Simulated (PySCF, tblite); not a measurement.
**C4H7BBrF: geometry, infrared bands and NMR shifts**

Aim: predict the infrared bands and NMR shifts of C4H7BBrF (`BC/C(C)=C(\F)Br`).

Computed with tblite 0.8.0 and PySCF 2.14.0, with density-fitted response routines of our own, on a single molecule in the gas phase. Atoms are numbered from 0 throughout.

## Step 1: The starting structure

14 atoms, charge 0, multiplicity 1; geometry from: force field or distance geometry start.

Bonds of the start (Å): B0–C1 1.57, C1–C2 1.51, C2–C3 1.48, C2–C4 1.33, C4–F5 1.37, C4–Br6 1.93, B0–H7 1.15, B0–H8 1.19, C1–H9 1.11, C1–H10 1.10, C3–H11 1.11, C3–H12 1.12, C3–H13 1.12.

## Step 2: Relaxing the molecule with GFN2-xTB

The job: settings as JSON, then the geometry in Å.

```
{"job": {"kind": "relax", "xc": "GFN2-xTB", "basis": "xTB"}, "charge": 0, "multiplicity": 1}
B     -1.906200    -0.291500     0.394100
C     -0.966300     0.350300    -0.687200
C      0.444000     0.270800    -0.158200
C      0.961200    -1.089800     0.118700
C      1.192100     1.346800     0.048200
F      0.647800     2.567000    -0.244900
Br     2.994000     1.183300     0.707500
H     -2.519600    -1.253100     0.218600
H     -1.903900     0.142500     1.496800
H     -0.989600    -0.304200    -1.582900
H     -1.272100     1.387700    -0.885800
H      1.815800    -1.071700     0.832800
H      0.122800    -1.705000     0.541100
H      1.379400    -1.533600    -0.821100
```

Launch:

```sh
> OMP_NUM_THREADS=1 python probes_run.py task.json out
```

The driver reads the jobs from task.json and runs them one after another.

Log:

```text
step      E/eV     max force
  0    -602.32191    1.229
  1    -602.42505    0.885
  2    -602.50437    0.656
  3    -602.54783    0.541
  4    -602.58013    0.467
  5    -602.59127    0.348
  6    -602.59817    0.230
  7    -602.60263    0.179
  8    -602.60557    0.122
  9    -602.60804    0.110
 10    -602.61000    0.122
 11    -602.61175    0.113
 12    -602.61321    0.089
 13    -602.61457    0.119
 14    -602.61624    0.137
 15    -602.61853    0.161
 16    -602.62105    0.166
 17    -602.62287    0.103
 18    -602.62402    0.100
 19    -602.62509    0.100
 20    -602.62646    0.116
 21    -602.62809    0.129
 22    -602.62960    0.106
 23    -602.63103    0.136
 24    -602.63296    0.154
 25    -602.63646    0.205
 26    -602.64200    0.304
 27    -602.64839    0.319
 28    -602.65487    0.201
 29    -602.65892    0.214
 30    -602.66139    0.264
 31    -602.66554    0.212
 32    -602.67071    0.262
 33    -602.67379    0.183
 34    -602.67777    0.169
 35    -602.68209    0.192
 36    -602.68638    0.154
 37    -602.68888    0.157
 38    -602.69078    0.153
 39    -602.69264    0.131
 40    -602.69508    0.102
 41    -602.69668    0.092
 42    -602.69917    0.094
 43    -602.70092    0.107
 44    -602.70286    0.121
 45    -602.70514    0.149
 46    -602.70740    0.103
 47    -602.70872    0.117
 48    -602.70932    0.143
 49    -602.71021    0.091
 50    -602.71145    0.068
 51    -602.71269    0.057
 52    -602.71372    0.062
 53    -602.71445    0.095
 54    -602.71498    0.090
 55    -602.71573    0.076
 56    -602.71616    0.054
 57    -602.71652    0.053
 58    -602.71686    0.047
 59    -602.71716    0.036
 60    -602.71739    0.034
 61    -602.71758    0.045
 62    -602.71775    0.048
 63    -602.71793    0.037
 64    -602.71815    0.031
 65    -602.71840    0.035
 66    -602.71857    0.036
 67    -602.71874    0.034
 68    -602.71887    0.027
 69    -602.71896    0.026
 70    -602.71899    0.009
```

Hardware: 1 thread of Arm Neoverse V2, shared host.

Relaxation path: (not every step is listed)

```
step  energy from step 0 (eV)  largest force (eV/Å)
   0                   0.0000                1.2285
   1                  -0.1031                0.8855
   2                  -0.1825                0.6562
   3                  -0.2259                0.5413
   4                  -0.2582                0.4675
   5                  -0.2694                0.3478
   6                  -0.2763                0.2297
   7                  -0.2807                0.1793
   8                  -0.2837                0.1225
  13                  -0.2927                0.1187
  18                  -0.3021                0.1001
  23                  -0.3091                0.1365
  28                  -0.3330                0.2011
  33                  -0.3519                0.1834
  38                  -0.3689                0.1531
  43                  -0.3790                0.1069
  48                  -0.3874                0.1425
  53                  -0.3925                0.0948
  58                  -0.3949                0.0468
  63                  -0.3960                0.0371
  65                  -0.3965                0.0346
  66                  -0.3967                0.0362
  67                  -0.3968                0.0336
  68                  -0.3970                0.0275
  69                  -0.3971                0.0260
  70                  -0.3971                0.0094
```

Close pairs (by a distance rule), those that changed most:

```
  bond  before (Å)  after (Å)  change (Å)
C3–H12       1.122      1.089      -0.034
C3–H13       1.120      1.090      -0.030
C3–H11       1.114      1.086      -0.028
C4–Br6       1.926      1.898      -0.028
 C4–F5       1.368      1.346      -0.022
 B0–H8       1.185      1.168      -0.017
 C1–H9       1.110      1.094      -0.015
 B0–H7       1.154      1.167      +0.013
```

The next job starts from the end point, and lists it.

## Step 3: Vibrational analysis with GFN2-xTB

The job: settings as JSON, then the geometry in Å.

```
{"job": {"kind": "ir", "xc": "GFN2-xTB", "basis": "xTB"}, "charge": 0, "multiplicity": 1}
B     -2.026775    -0.140911     0.418959
C     -0.915466     0.153129    -0.656196
C      0.495259     0.175185    -0.140081
C      1.145063    -1.148767     0.088787
C      1.094866     1.328797     0.118374
F      0.498098     2.516187    -0.093976
Br     2.850413     1.567341     0.799595
H     -3.141030    -0.157512     0.071390
H     -1.757343    -0.334268     1.538518
H     -0.984404    -0.591089    -1.455597
H     -1.154490     1.109160    -1.131327
H      2.103239    -1.051048     0.590914
H      0.489428    -1.773591     0.693244
H      1.302465    -1.653085    -0.864771
```

Log:

```text
mode    cm-1     km/mol
  1      59.7      0.84
  2      96.1      0.57
  3     105.0      0.51
  4     144.9      3.04
  5     187.6      1.09
  6     224.8      0.04
  7     293.7      4.68
  8     310.0     12.09
  9     358.9      2.09
 10     410.7      2.95
 11     509.0      3.57
 12     547.4      1.60
 13     632.4      4.31
 14     779.4      0.56
 15     860.9    182.20
 16     917.1     30.71
 17     968.8     34.22
 18    1001.0     23.87
 19    1031.7     12.50
 20    1063.3    117.16
 21    1146.4     49.87
 22    1188.9     47.01
 23    1243.1     60.10
 24    1256.8     20.54
 25    1405.2     23.04
 26    1427.8     19.66
 27    1465.1      3.90
 28    1474.0      2.76
 29    1713.7     19.18
 30    2656.6     83.66
 31    2696.4    122.50
 32    2941.0     14.68
 33    2966.9     10.25
 34    3001.7     11.92
 35    3024.0     10.34
 36    3058.1     28.25
```

Which atoms move in the most intense modes:

```
cm⁻¹  km/mol                                atoms
 861   182.2   H8 29 %, B0 25 %, H7 23 %, C1 12 %
 969    34.2  C1 23 %, B0 19 %, C4 18 %, H10 12 %
1063   117.2  C4 22 %, H9 19 %, H10 18 %, F5 12 %
1146    49.9                     H9 33 %, C4 21 %
1189    47.0            H7 41 %, H8 35 %, B0 17 %
1243    60.1  H10 42 %, C1 16 %, H9 15 %, C2 14 %
2657    83.7                     H8 52 %, H7 44 %
2696   122.5            H7 48 %, H8 40 %, B0 11 %
```

## Step 4: Shielding tensors: PBE0/pcSseg-1

The job, as its differences from that of step 3:

```diff
@@ -1,2 +1,2 @@
-{"job": {"kind": "ir", "xc": "GFN2-xTB", "basis": "xTB"}, "charge": 0, "multiplicity": 1}
+{"job": {"kind": "nmr", "xc": "PBE0", "basis": "pcSseg-1"}, "charge": 0, "multiplicity": 1}
 B     -2.026775    -0.140911     0.418959
```

Method: GIAO PBE0/pcSseg-1 NMR shielding, non-relativistic, gas phase.

Log:

```text
coarse grid: 55840 points
cycle   1  E = -2854.4353022555  dE = -4.404e-01  |g| = 8.733e-01  |ddm| = 3.504e+00
cycle   2  E = -2854.3590497245  dE =  7.625e-02  |g| = 9.059e-01  |ddm| = 1.003e+00
cycle   3  E = -2854.4906838863  dE = -1.316e-01  |g| = 2.765e-01  |ddm| = 8.168e-01
cycle   4  E = -2854.5071618835  dE = -1.648e-02  |g| = 7.937e-02  |ddm| = 2.697e-01
cycle   5  E = -2854.5083232676  dE = -1.161e-03  |g| = 2.159e-02  |ddm| = 8.111e-02
cycle   6  E = -2854.5083934895  dE = -7.022e-05  |g| = 5.144e-03  |ddm| = 2.137e-02
cycle   7  E = -2854.5083984957  dE = -5.006e-06  |g| = 1.291e-03  |ddm| = 6.396e-03
final grid: 118328 points
cycle   8  E = -2854.5084000787  dE =  3.495e-07  |g| = 1.842e-03  |ddm| = 4.213e-03
cycle   9  E = -2854.5083991318  dE =  9.469e-07  |g| = 2.740e-03  |ddm| = 5.143e-03
cycle  10  E = -2854.5084009539  dE = -1.822e-06  |g| = 1.913e-04  |ddm| = 2.998e-03
cycle  11  E = -2854.5084009610  dE = -7.085e-09  |g| = 3.067e-05  |ddm| = 1.792e-04
cycle  12  E = -2854.5084009611  dE = -1.160e-10  |g| = 5.434e-06  |ddm| = 2.639e-05
converged SCF energy = -2854.5084009611

GIAO shielding tensors (ppm)
atom      isotropic    diamagn.    paramagn.     s11        s22        s33       span
  0 B        7.143     191.835    -184.692    -69.456    -35.683    126.568    196.024
  1 C      146.876     249.821    -102.945    123.454    156.470    160.702     37.248
  2 C       58.950     263.166    -204.216    -38.883     67.776    147.957    186.840
  3 C      163.295     245.108     -81.814    147.804    157.532    184.549     36.745
  4 C       33.516     243.396    -209.880    -38.251     31.631    107.169    145.420
  5 F      251.572     474.853    -223.282    209.623    253.830    291.262     81.639
  6 Br    2031.798    3122.834   -1091.036   1602.734   1615.773   2876.886   1274.153
  7 H       23.655      29.304      -5.649     16.347     26.698     27.919     11.571
  8 H       23.704      29.224      -5.520     14.197     27.739     29.174     14.977
  9 H       29.570      30.357      -0.788     24.043     29.320     35.345     11.302
 10 H       28.461      30.337      -1.876     22.192     30.024     33.167     10.975
 11 H       29.369      29.044       0.325     23.342     31.292     33.472     10.130
 12 H       29.917      29.498       0.420     26.006     27.644     36.102     10.096
 13 H       29.858      28.495       1.363     26.002     27.302     36.270     10.268
```

It took 27 s on 1 thread of Arm Neoverse V2, shared host; peak memory 0.78 GiB.

Shifts follow as δ = σ(reference) − σ, with reference shieldings (ppm) from runs at the same level and on the same kind of geometry: 1H TMS 31.72, 13C TMS 186.9, 19F CFCl3 170.9, 11B BF3·OEt2 100.1, 79Br HBr 2622. The references are single molecules in the gas phase, so shifts against H2O, NH3, PH3, H3PO4 or CFCl3 are not on the usual liquid scales and can be off by tens of ppm. Atoms listed in one row are averaged.

```
        atoms                                 environment  σ (ppm)  δ (ppm)  δ scaled to CDCl3
           C4             fully substituted alkene carbon     33.5    153.4              133.0
           C2             fully substituted alkene carbon     58.9    128.0              123.0
           C1                 allylic sp3 CH2 bonded to B    146.9     40.0               37.2
           C3                       allylic methyl carbon    163.3     23.6               21.1
       H7, H8             hydrogen on a boron bonded to C    23.68     8.04                  –
      H9, H10  hydrogen on an allylic sp3 CH2 bonded to B    29.02     2.70               2.65
H11, H12, H13        hydrogen on an allylic methyl carbon    29.71     2.00               1.99
           B0                      boron bonded to C, 2 H      7.1     92.9                  –
           F5                            vinylic fluorine    251.6    -80.6                  –
          Br6                         bromine bonded to C     2032      590                  –
```

The scaled column applies a straight-line fit of computed shieldings to shifts measured in CDCl3, with any fitted terms for Cl, Br or S neighbours, and one for carbons that bear F (root-mean-square error 0.16 ppm for H, 1.9 ppm for C).

The run also stored atomic charges by several schemes (e):

```
atoms  Mulliken    IAO  Hirshfeld  ESP fit
   B0      0.20   0.09       0.18     0.47
   C1     -0.36  -0.41      -0.14    -0.23
   C2     -0.38  -0.02      -0.02     0.27
   C3     -0.13  -0.42      -0.12    -0.57
   C4      0.33   0.16       0.06    -0.18
   F5     -0.26  -0.26      -0.08    -0.06
  Br6     -0.12   0.02      -0.01     0.01
```

Mayer bond orders: B0–C1 0.98, C1–C2 1.05, C2–C3 1.07, C2–C4 1.71, C4–F5 0.94, C4–Br6 1.06.

## Step 5: Results

| quantity | value |
| --- | --- |
| strongest single infrared mode (GFN2-xTB) | 861 cm⁻¹, 182 km/mol |
| zero-point energy (GFN2-xTB) | 61.7 kcal/mol |
| 13C shifts against TMS (PBE0/pcSseg-1) | 153.4, 128.0, 40.0, 23.6 ppm |
| 1H shifts against TMS (PBE0/pcSseg-1, means over atoms taken as alike) | 8.04, 2.70, 2.00 ppm |
| 11B shifts against BF3·OEt2 (PBE0/pcSseg-1) | 92.9 ppm |
| 19F shifts against CFCl3 (PBE0/pcSseg-1) | -80.6 ppm |
| 79Br shifts against HBr (PBE0/pcSseg-1) | 590 ppm |

What this shows: Over 70 steps the energy fell by 0.397 eV; of the close pairs, C3–H12 changed most, 1.122 to 1.089 Å. No mode is imaginary among the 36: a minimum at this level. The strongest single mode, at 861 cm⁻¹, moves mainly H8, B0 and H7. Unscaled tight-binding wavenumbers are off by several per cent, some by more. Its intensities can rank the bands wrongly. C4 stands next to heavy halogen, whose spin-orbit shielding this run leaves out, so the computed shift lies too far downfield, most of all for carbon beside Br or I. At PBE0/pcSseg-1: The largest span, 1274 ppm, is at Br6, where the paramagnetic term is -1091 ppm. Spin-orbit coupling is left out, which matters for shieldings and couplings at and beside the heavy atoms.
